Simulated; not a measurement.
**Mg2Co: convergence with k mesh**

Input of the first run (k mesh 3 × 3 × 2); the others differ in this setting and in those tied to it:

input.yaml

```yaml
crystal:
  lattice:
    - [3.15568496, 0.0, 0.0]
    - [0.0, 3.15568496, 0.0]
    - [0.0, 0.0, 4.67917876]
  atoms:
    - { symbol: Mg, position: [0.5, 0.0, 0.777762] }
    - { symbol: Mg, position: [0.0, 0.5, 0.222238] }
    - { symbol: Co, position: [0.0, 0.0, 0.5], spin: 2.0 }
hamiltonian:
  xc: r2scan
  pseudopotentials: { kind: paw, level: accurate }
magnetization:
  spin_polarized: true
kpoints:
  mp_grid: { grid: [3, 3, 2] }
scf:
  occupations: { method: gaussian, width: 0.1 }
output:
  forces: true
  stress: true
  eigenvalues: true
```

Potentials or basis: built-in PAW earlier set.

Command:

```sh
$ dft run input.yaml --threads 2 --pin off --max-ram 5632MiB --backend cpu --events-out ev --progress --plain --runs-dir out
```

The cell was built by a generator and needn't be a form met in nature.

Hardware: 2 threads of Arm Neoverse V2, with other jobs on the host.

| k mesh | energy less the tightest run, at zero smearing (meV/atom) | pressure (GPa) | largest force (eV/Å) | absolute moment (μB) | SCF cycles | CPU time (s) | peak memory (GiB) |
| --- | --- | --- | --- | --- | --- | --- | --- |
| 3 × 3 × 2 | -55.79 | 29.19 | 4.111 | 0.20 | 19 | 29 | 0.63 |
| 4 × 4 × 3 | -9.75 | 30.14 | 4.352 | 0.49 | 19 | 47 | 0.64 |
| 5 × 5 × 3 | -0.34 | 30.34 | 4.357 | 0.27 | 21 | 53 | 0.64 |
| 6 × 6 × 4 | -2.23 | 30.13 | 4.409 | 0.13 | 26 | 130 | 0.69 |
| 8 × 8 × 5 | 0.47 | 30.18 | 4.377 | 0.06 | 27 | 200 | 0.75 |
| 10 × 10 × 7 | -0.57 | 30.14 | 4.370 | 0.00 | 30 | 400 | 0.94 |
| 12 × 12 × 8 | 0.00 | 30.12 | 4.360 | 0.00 | 25 | 540 | 1.2 |
| 14 × 14 × 9 | timed out after 130 s | - | - | - | - | - | - |

Against the tightest run, the energy stays within 1 meV/atom from 8 × 8 × 5 on; the pressure stays within 0.1 GPa from 6 × 6 × 4 on; the absolute moment stays within 0.02 μB from 10 × 10 × 7 on. Not settled before the last step: the largest force (to 0.005 eV/Å). Meshes of other sizes hit other points, so gaps and Fermi surfaces needn't settle smoothly. The tightest run that finished is the yardstick and may itself not be fully converged.

Caveat, for the tightest run too: the magnetic or orbital state may not be the lowest; the starting moments collapsed, and a magnetic state may lie lower; the pressure on the cell as given is tens of GPa; the PAW data sets come from PBE, with cores solved anew for the run's functional, which leaves a small shift of forces and pressure; forces of over 1 eV/Å show positions far from the minimum, so gaps and moduli don't describe the material at rest; the starting moments weren't kept.
